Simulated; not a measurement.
# AcAs (antiNiAs): from the first guess to the electronic structure, part 2 of 3

What volume does AcAs (antiNiAs) take, and is it a metal or an insulator at this level? The pressure is brought towards zero step by step, and the electronic structure follows. The cell was built by placing the elements on the sites of a structure type; the runs don't test whether it is the stable form.

DFT PBEsol, scalar-relativistic, plane waves, PAW.

## Step 5: Next volume: 32.340 Å³/atom, shape and atoms relaxed (PBEsol, 4×4×4 mesh)

input.yaml reads:

```yaml
crystal:
  lattice:
    - [4.4268213086, 0.0, 0.0]
    - [-2.2134106543, 3.8337397113, 0.0]
    - [0.0, 0.0, 7.6222408372]
  atoms:
    - { symbol: Ac, position: [0.3333333333, 0.6666666667, 0.25] }
    - { symbol: Ac, position: [0.6666666667, 0.3333333333, 0.75] }
    - { symbol: As, position: [0.0, 0.0, 0.0] }
    - { symbol: As, position: [0.0, 0.0, 0.5] }
basis:
  ecutwfc: 600
  ecutrho_ratio: 5
kpoints:
  mp_grid: { grid: [4, 4, 4] }
hamiltonian:
  xc: pbesol
scf:
  occupations: { method: gaussian, width: 0.05 }
output:
  forces: true
  stress: true
  eigenvalues: true
relax:
  f_tol: 0.04
  max_steps: 40
  cell: { stress_tol: 0.4, fix: [volume] }
```

Output:

```text
Warning: RAYON_NUM_THREADS=4 ignored (pool sized by the plan → 4); use --threads N
Engine: dft, aarch64-unknown-linux-gnu
Pseudopotentials: kind: paw
Pseudopotential: Ac, paw, valence charge 21, recommended cutoff 590 eV (normal), Ac.paw
Pseudopotential: As, paw, valence charge 15, recommended cutoff 420 eV (normal), As.paw
Functional definition: PBEsol
  exchange = pbesol_x
  correlation = pbesol_c
Crystal: 4 atoms, lattice volume = 129.359 Å³
Basis set: ecut = 600 eV, 4357 PW (Γ), exchange–correlation on 80×80×144 points (8 copies of the dense FFT grid, shifted against one another)
Bands: 44, of which v1, the nominal top of the filled ones, is band 36 counted from 1 (35 counted from 0)
Symmetry: 24 space group operations
Space group: P63/mmc (ITA 194), of the structure as read, at distance tolerance 5.1e-5 Å
k-points: 12 of 64
Non-local potential: Ac, projectors of the file, l = 0: 3, l = 1: 3, l = 2: 3, l = 3: 3
Non-local potential: As, projectors of the file, l = 0: 2, l = 1: 2, l = 2: 3, l = 3: 1
PAW form: soft (Blöchl's): semilocal exchange-correlation on the pseudo side does not see the compensation charge
PAW frozen core: Ac, regenerated for the run's functional, and the local potential with it (the file was generated under x = pbe(κ = 0.804, μ = 0.2195149727645171), c = pbe(β = 0.06672455060314922))
PAW frozen core: As, regenerated for the run's functional, and the local potential with it (the file was generated under x = pbe(κ = 0.804, μ = 0.2195149727645171), c = pbe(β = 0.06672455060314922))
PAW one-centre angular grid: Ac, 590 points (default); XC on 64 Gauss nodes
PAW one-centre angular grid: As, 590 points (default); XC on 64 Gauss nodes
Initial density: superposition of atomic densities (chi_scale 0.1, normalization cell, long waves kept (reshape's long-wave potential 0.00 eV rms))
Initial wavefunctions: pseudopotential atomic-orbital guess
Functional: x = pbesol(κ = 0.804, μ = 0.12345679012345678), c = pbesol(β = 0.046)
SCF iter   1: F=—  HF=-41349.871771 eV  |F-HF|=—  |Δ(HF+E_count)|=         —  Δρ=4.50e-2  dr2=4.26e0  ethr=3.10e-3  ⟨swp⟩=13.7  Hψ=2860  notcnv=0  defer=3
preconditioner: auto → Resta (q_TF=auto, 2.474 Å⁻¹)  ε∞=3.3  [insulator: Δε(μ)=0.217 eV  Ē_g=11.348 eV  σ=0.050 eV  W_gap=0.84  n_scr=36 (ndim 8)  ℏωp=17.3 eV  f_vac=0.000  D(μ)=1.39/eV (n_scr^D=2)  ε∞_Penn≈3.3]
SCF iter   2: F=—  HF=-41348.517401 eV  |F-HF|=—  |Δ(HF+E_count)|=    1.35e0  Δρ=2.06e-2  dr2=6.55e-1  ethr=3.10e-3  ⟨swp⟩=4.6  Hψ=1097  notcnv=0  defer=30
SCF iter   3: F=—  HF=-41348.269864 eV  |F-HF|=—  |Δ(HF+E_count)|=   2.48e-1  Δρ=9.28e-3  dr2=1.23e-1  ethr=9.09e-4  ⟨swp⟩=3.8  Hψ=943  notcnv=0  defer=30
SCF iter   4: F=—  HF=-41348.235669 eV  |F-HF|=—  |Δ(HF+E_count)|=   3.42e-2  Δρ=1.87e-3  dr2=9.19e-3  ethr=1.71e-4  ⟨swp⟩=3.7  Hψ=951  notcnv=0  defer=30
SCF iter   5: F=—  HF=-41348.234521 eV  |F-HF|=—  |Δ(HF+E_count)|=   1.15e-3  Δρ=7.53e-4  dr2=8.66e-4  ethr=1.28e-5  ⟨swp⟩=2.0  Hψ=786  notcnv=0  defer=30
SCF iter   6: F=—  HF=-41348.234784 eV  |F-HF|=—  |Δ(HF+E_count)|=   2.63e-4  Δρ=1.38e-4  dr2=1.91e-5  ethr=1.20e-6  ⟨swp⟩=2.0  Hψ=578  notcnv=0  defer=30
SCF iter   7: F=—  HF=-41348.234946 eV  |F-HF|=—  |Δ(HF+E_count)|=   1.63e-4  Δρ=3.21e-5  dr2=1.10e-6  ethr=2.65e-8  ⟨swp⟩=2.0  Hψ=790  notcnv=0  defer=30
SCF iter   8: F=-41348.234947 eV  HF=-41348.234947 eV  |F-HF|=8.11e-9  |Δ(HF+E_count)|=   9.25e-7  Δρ=4.41e-6  dr2=2.52e-8  ethr=1.39e-10  ⟨swp⟩=19.7  Hψ=3488  notcnv=0
SCF 1 converged in 8 iterations: F = -41348.234947 eV  dr2 = 2.52e-8
relax step   1: F+E_penalty+E_count = -41348.23494710 eV  Δ(F+E_penalty+E_count) = +0.000e0 eV  max|allowed force component| = 2.776e-17 eV/Å  Δτ_max = 0.0000 Å  P = -1.332 GPa  Ω = 129.359 Å³  fix = [volume]  reactions: volume -1.332 GPa  (8 SCF iters, dr2 threshold 1.00e-7 eV, accepted)
[... 11 lines left out ...]
relax step   2: F+E_penalty+E_count = -41348.23544401 eV  Δ(F+E_penalty+E_count) = -4.969e-4 eV  max|allowed force component| = 7.401e-17 eV/Å  Δτ_max = 0.0000 Å  P = -1.423 GPa  Ω = 129.359 Å³  energy of the carried Pulay correction = -2.227e-7 eV  fix = [volume]  reactions: volume -1.423 GPa  (5 SCF iters, dr2 threshold 4.00e-7 eV, accepted)
[... 8 lines left out ...]
relax step   3: F+E_penalty+E_count = -41348.23666927 eV  Δ(F+E_penalty+E_count) = -1.225e-3 eV  max|allowed force component| = 6.476e-17 eV/Å  Δτ_max = 0.0000 Å  P = -1.380 GPa  Ω = 129.359 Å³  energy of the carried Pulay correction = -1.206e-7 eV  fix = [volume]  reactions: volume -1.380 GPa  (4 SCF iters, dr2 threshold 4.00e-7 eV, accepted)
[... 8 lines left out ...]
relax step   4: F+E_penalty+E_count = -41348.23666983 eV  Δ(F+E_penalty+E_count) = -5.578e-7 eV  max|allowed force component| = 9.252e-17 eV/Å  Δτ_max = 0.0000 Å  P = -1.381 GPa  Ω = 129.359 Å³  fix = [volume]  reactions: volume -1.381 GPa  stress off target by 6.15e-4 GPa on what of the cell is left free  SCF on the basis re-selected at this cell (its energy is not comparable with the rows above)  (4 SCF iters)
basis re-selected at this cell: Δ(F+E_penalty+E_count) = -5.578e-7 eV, ΔP = -0.000 GPa vs the last step (what re-selecting the basis moved, of the pressure what is left beyond the Pulay correction that the steps carried, after the strain that the cell walked since its last selection, with what the two solves' SCF thresholds leave and, on support functions, any second-order correction that the steps lacked; it is no measure of the basis error at this ecutwfc). This SCF's stress stands 6.15e-4 GPa from its target on what of the cell is left free (relax.cell.stress_tol is 4.00e-1 GPa) and its largest allowed force component is 9.25e-17 eV/Å (relax.f_tol is 4.00e-2 eV/Å): within both
SCF converged after 4 iterations
Free energy (F): -41348.236670 eV
Harris-Foulkes:  -41348.236670 eV  (|F-HF|=5.60e-10)
Internal energy: -41348.233710 eV  (E = F + TS)
E sigma→0 (E₀):  -41348.235190 eV
Entropy (-TS):   -0.002960 eV (-0.740 meV/atom)
Fermi energy:    11.614236 eV
--- Per-component energies (eV) ---
  E_band       = -1707.410427
  E_kinetic    = 1001.092842
  E_local      = -10221.065100  (includes V_loc(G=0)·N_el)
  E_nonlocal   = -68.753927
  E_hartree    = 4301.040383
  E_xc         = -1385.910432
  E_vxc        = -607.457079  (∫ρ·V_xc dr)
  E_paw        = -26544.517893  (= ΣΔE_a)
  E_vpaw       = -413.309107  (= ΣTr[D̂ρ^β])
  E_aug_tail   = 0.001237  (compensation charges beyond the density's cutoff)
  E_ewald      = -8432.529295
  E_core_change = 2.408475  (= ΣΔE_core)
  E_smearing   = -0.002960  (= −TS)
  E_closure    = -0.000000  (closes the sum)
  Σ components = -41348.236670   (vs F -41348.236670, Δ=0.00e0)
--- Forces (eV/Å), atoms counted from 1 ---
  atom   1  Ac    -0.00000000    -0.00000000     0.00000000
  atom   2  Ac    -0.00000000     0.00000000     0.00000000
  atom   3  As    -0.00000000    -0.00000000     0.00000000
  atom   4  As    -0.00000000    -0.00000000    -0.00000000
  max |Σ_I F_I| component: 1.39e-17 eV/Å
--- Stress (GPa, compression-positive) ---
       -1.380815       0.000000      -0.000000
        0.000000      -1.380815      -0.000000
       -0.000000      -0.000000      -1.379892
  P = ⅓ Tr σ = -1.3805 GPa (-13.805 kbar)
--- Band table (eV; the first three rows and the last of 12) ---
  k-point 0: bands = ["-62.4775", "-62.4775", "-62.4775", "-62.4775", "-62.4640", "-62.4640", "-62.4567", "-62.4567", "-62.4567", "-62.4567", "-23.3520", "-23.3359", "-22.6963", "-22.6963", "-22.6955", "-22.6955", "-22.6937", "-22.6914", "-22.6739", "-22.6739", "-22.6738", "-22.6738", "-3.6297", "-2.9389", "-2.9389", "-2.9222", "-2.9129", "-2.9129", "1.2680", "2.9762", "7.6190", "10.2141", "10.2141", "10.6977", "10.6977", "11.9235", "12.4867", "12.6209", "13.2435", "13.2435", "13.8722", "13.8875", "13.8875", "16.4086"]
[... 3 lines left out ...]
--- Relaxed structure (3 steps of the walk, 3 accepted, 1 SCFs on fresh bases) ---
  F+E_penalty+E_count = -41348.23666983 eV   max|allowed force component| = 9.252e-17 eV/Å   (the final SCF, on the basis selected at the relaxed cell)
  cell:  # Å, volume = 129.3592 Å³
    - [4.414151702596285, 0.0, 0.0]
    - [-2.2070758512981423, 3.8227675106067154, 0.0]
    - [0.0, 0.0, 7.666058714279961]
  atoms:
    - { symbol: Ac, position: [0.33333333333333326, 0.6666666666666666, 0.24999999999999997] }
    - { symbol: Ac, position: [0.6666666666666667, 0.33333333333333326, 0.7499999999999999] }
    - { symbol: As, position: [3.2275961524369714e-35, -4.018906007040819e-34, -1.3160021234160678e-37] }
    - { symbol: As, position: [3.2537609050869787e-35, -4.013673056510818e-34, 0.49999999999999994] }
```

Wall time 13 s (4 threads of an Arm CPU, shared host); peak memory 0.82 GiB.

The steps of the relaxation:

```
step  energy from step 1 (meV/atom)  largest force component (eV/Å)  pressure (GPa)  volume (Å³/atom)
   1                            0.0                           0.000           -1.33            32.340
   2                           -0.1                           0.000           -1.42            32.340
   3                           -0.4                           0.000           -1.38            32.340
   4                           -0.4                           0.000           -1.38            32.340
```

Step 1 is the start. Step 4 repeats the geometry before it on a plane-wave basis chosen anew for the final cell, which leaves the energy as it was.

In short: volume 32.340 Å³/atom, pressure -1.38 GPa, a metal on this mesh.

## Step 6: Volume 31.610 Å³/atom, shape and atoms relaxed (PBEsol, 4×4×4 mesh)

Changes to input.yaml since step 5:

```diff
@@ -2,5 +2,5 @@
   lattice:
-    - [4.4268213086, 0.0, 0.0]
-    - [-2.2134106543, 3.8337397113, 0.0]
-    - [0.0, 0.0, 7.6222408372]
+    - [4.380686644, 0.0, 0.0]
+    - [-2.190343322, 3.7937859197, 0.0]
+    - [0.0, 0.0, 7.607939936]
   atoms:
@@ -24,4 +24,4 @@
 relax:
-  f_tol: 0.04
+  f_tol: 0.01
   max_steps: 40
-  cell: { stress_tol: 0.4, fix: [volume] }
+  cell: { stress_tol: 0.1, fix: [volume] }
```

Output, cut to the lines that bear on the results:

```text
Warning: RAYON_NUM_THREADS=4 ignored (pool sized by the plan → 4); use --threads N
[...]
[... 4 set-up lines as earlier in the session ...]
[...]
Crystal: 4 atoms, lattice volume = 126.439 Å³
[...]
    - [4.377174945039355, -1.7930154693483073e-33, -1.0856148349569829e-34]
    - [-2.1885874725196777, 3.7907446992128353, 5.428074174784914e-35]
    - [-1.8853876410724004e-34, 0.0, 7.620152156032608]
  atoms:
    - { symbol: Ac, position: [0.3333333333333333, 0.6666666666666667, 0.25] }
    - { symbol: Ac, position: [0.6666666666666666, 0.3333333333333333, 0.7499999999999999] }
    - { symbol: As, position: [-1.9707261898000125e-34, 1.6987895022284907e-35, -3.955427570958488e-37] }
    - { symbol: As, position: [-1.9717414302874418e-34, 1.6326887433869152e-35, 0.5] }
```

Wall time 11 s (4 threads of an Arm CPU, shared host); peak memory 0.81 GiB.

The steps of the relaxation:

```
step  energy from step 1 (meV/atom)  largest force component (eV/Å)  pressure (GPa)  volume (Å³/atom)
   1                            0.0                           0.000            0.01            31.610
   2                            0.0                           0.000           -0.02            31.610
   3                            0.0                           0.000            0.00            31.610
   4                            0.0                           0.000            0.00            31.610
```

Step 1 is the start. Step 4 repeats the geometry before it on a plane-wave basis chosen anew for the final cell, which leaves the energy as it was. The run keeps the 24 symmetry operations that it found, so it can't reach a distortion that breaks them.

In short: volume 31.610 Å³/atom, pressure 0.00 GPa, no gap.

## Step 7: The same volume on a finer mesh, shape and atoms relaxed

Changes to input.yaml since step 6:

```diff
@@ -2,5 +2,5 @@
   lattice:
-    - [4.380686644, 0.0, 0.0]
-    - [-2.190343322, 3.7937859197, 0.0]
-    - [0.0, 0.0, 7.607939936]
+    - [4.377174945, 0.0, 0.0]
+    - [-2.1885874725, 3.7907446992, 0.0]
+    - [0.0, 0.0, 7.620152156]
   atoms:
@@ -14,3 +14,3 @@
 kpoints:
-  mp_grid: { grid: [4, 4, 4] }
+  mp_grid: { grid: [8, 8, 4] }
 hamiltonian:
```

Output, cut to the lines that bear on the results:

```text
Warning: RAYON_NUM_THREADS=4 ignored (pool sized by the plan → 4); use --threads N
[...]
[... 4 set-up lines as earlier in the session ...]
[...]
Crystal: 4 atoms, lattice volume = 126.439 Å³
[...]
  cell:  # Å, volume = 126.4393 Å³
    - [4.370342509350449, 0.0, 0.0]
    - [-2.1851712546752244, 3.78482763633652, 0.0]
    - [0.0, 0.0, 7.643996921883786]
  atoms:
    - { symbol: Ac, position: [0.33333333333333337, 0.6666666666666669, 0.25000000000000006] }
    - { symbol: Ac, position: [0.6666666666666667, 0.33333333333333337, 0.7500000000000001] }
    - { symbol: As, position: [-5.212644250555844e-34, -9.883376202417334e-35, 0.0] }
    - { symbol: As, position: [-5.174750015288967e-34, -1.0042145298038496e-34, 0.5000000000000001] }
```

Run time: 25 s. Hardware: 4 threads of an Arm CPU, shared host; peak memory 0.89 GiB.

How the relaxation went:

| step | energy from step 1 (meV/atom) | largest force component (eV/Å) | pressure (GPa) | volume (Å³/atom) |
| --- | --- | --- | --- | --- |
| 1 | 0.0 | 0.000 | 0.07 | 31.610 |
| 2 | 0.0 | 0.000 | 0.01 | 31.610 |
| 3 | -0.1 | 0.000 | 0.03 | 31.610 |
| 4 | -0.1 | 0.000 | 0.03 | 31.610 |

Step 1 is the start. Step 4 repeats the geometry before it on a plane-wave basis chosen anew for the final cell, which leaves the energy as it was.

This gives: volume 31.610 Å³/atom, pressure 0.03 GPa, a metal on this mesh.

## Step 8: Stepping to 31.736 Å³/atom, shape and atoms relaxed

Changes to input.yaml since step 7:

```diff
@@ -2,5 +2,5 @@
   lattice:
-    - [4.377174945, 0.0, 0.0]
-    - [-2.1885874725, 3.7907446992, 0.0]
-    - [0.0, 0.0, 7.620152156]
+    - [4.3761618804, 0.0, 0.0]
+    - [-2.1880809402, 3.7898673595, 0.0]
+    - [0.0, 0.0, 7.6541753586]
   atoms:
```

Output, cut to the lines that bear on the results:

```text
Warning: RAYON_NUM_THREADS=4 ignored (pool sized by the plan → 4); use --threads N
[...]
[... 4 set-up lines as earlier in the session ...]
[...]
Crystal: 4 atoms, lattice volume = 126.945 Å³
[...]
  F+E_penalty+E_count = -41348.25205000 eV   max|allowed force component| = 1.110e-16 eV/Å   (the final SCF, on the basis selected at the relaxed cell)
  cell:  # Å, volume = 126.9451 Å³
    - [4.376161880400301, 0.0, 0.0]
    - [-2.1880809402001504, 3.789867359499739, 0.0]
    - [0.0, 0.0, 7.6541753586]
  atoms:
    - { symbol: Ac, position: [0.33333333333333337, 0.6666666666666669, 0.25] }
    - { symbol: Ac, position: [0.6666666666666667, 0.33333333333333337, 0.7500000000000001] }
    - { symbol: As, position: [0.0, 0.0, 0.0] }
    - { symbol: As, position: [0.0, 0.0, 0.5] }
```

It took 14 s on 4 threads of an Arm CPU, shared host; peak memory 0.89 GiB.

The steps of the relaxation:

```csv
step,energy from step 1 (meV/atom),largest force component (eV/Å),pressure (GPa),volume (Å³/atom)
1,0.0,0.000,-0.22,31.736
2,0.0,0.000,-0.22,31.736
```

Step 1 is the start. Step 2 repeats the geometry before it on a plane-wave basis chosen anew for the final cell, which leaves the energy as it was.

This gives: volume 31.736 Å³/atom, pressure -0.22 GPa, metallic.

## Step 9: Volume 31.627 Å³/atom, shape and atoms relaxed

Changes to input.yaml since step 8:

```diff
@@ -2,5 +2,5 @@
   lattice:
-    - [4.3761618804, 0.0, 0.0]
-    - [-2.1880809402, 3.7898673595, 0.0]
-    - [0.0, 0.0, 7.6541753586]
+    - [4.3711362094, 0.0, 0.0]
+    - [-2.1855681047, 3.7855150007, 0.0]
+    - [0.0, 0.0, 7.6453851519]
   atoms:
```

Output, cut to the lines that bear on the results:

```text
Warning: RAYON_NUM_THREADS=4 ignored (pool sized by the plan → 4); use --threads N
[...]
[... 4 set-up lines as earlier in the session ...]
[...]
Crystal: 4 atoms, lattice volume = 126.508 Å³
[...]
  F+E_penalty+E_count = -41348.25235035 eV   max|allowed force component| = 1.850e-17 eV/Å   (the final SCF, on the basis selected at the relaxed cell)
  cell:  # Å, volume = 126.5082 Å³
    - [4.3711362093755115, 0.0, 0.0]
    - [-2.1855681046877558, 3.7855150007212077, 0.0]
    - [0.0, 0.0, 7.6453851519]
  atoms:
    - { symbol: Ac, position: [0.3333333333333333, 0.6666666666666667, 0.25] }
    - { symbol: Ac, position: [0.6666666666666667, 0.3333333333333333, 0.75] }
    - { symbol: As, position: [0.0, 0.0, 0.0] }
    - { symbol: As, position: [0.0, 0.0, 0.5] }
```

It took 13 s on 4 threads of an Arm CPU, shared host; peak memory 0.89 GiB.

The steps of the relaxation:

| step | energy from step 1 (meV/atom) | largest force component (eV/Å) | pressure (GPa) | volume (Å³/atom) |
| --- | --- | --- | --- | --- |
| 1 | 0.0 | 0.000 | 0.00 | 31.627 |
| 2 | 0.0 | 0.000 | 0.00 | 31.627 |

Step 1 is the start. Step 2 repeats the geometry before it on a plane-wave basis chosen anew for the final cell, which leaves the energy as it was. The run keeps the 24 symmetry operations that it found, so it can't reach a distortion that breaks them.

This gives: volume 31.627 Å³/atom, pressure 0.00 GPa, a metal on this mesh.

## Step 10: Pressure against volume so far

```
step   level   mesh       relaxed  volume (Å³/atom)  pressure (GPa)
   2  PBEsol  4×4×4       nothing            35.370           -6.21
   3  PBEsol  4×4×4  shape, atoms            35.370           -5.63
   4  PBEsol  4×4×4  shape, atoms            34.042           -4.01
   5  PBEsol  4×4×4  shape, atoms            32.340           -1.38
   6  PBEsol  4×4×4  shape, atoms            31.610            0.00
   7  PBEsol  8×8×4  shape, atoms            31.610            0.03
   8  PBEsol  8×8×4  shape, atoms            31.736           -0.22
   9  PBEsol  8×8×4  shape, atoms            31.627            0.00
```

How the cell compares, before and after:

| cell as typed | before | after | change |
| --- | --- | --- | --- |
| a (Å) | 4.894 | 4.371 | -10.7 % |
| b (Å) | 4.894 | 4.371 | -10.7 % |
| c (Å) | 6.821 | 7.645 | +12.1 % |
| volume (Å³/atom) | 35.370 | 31.627 | -10.6 % |
| shortest distance (Å) | 3.300 | 3.166 | -4.1 % |
| space group | P6_3/mmc | P6_3/mmc | same |

(Part 2 of 3 ends here.)
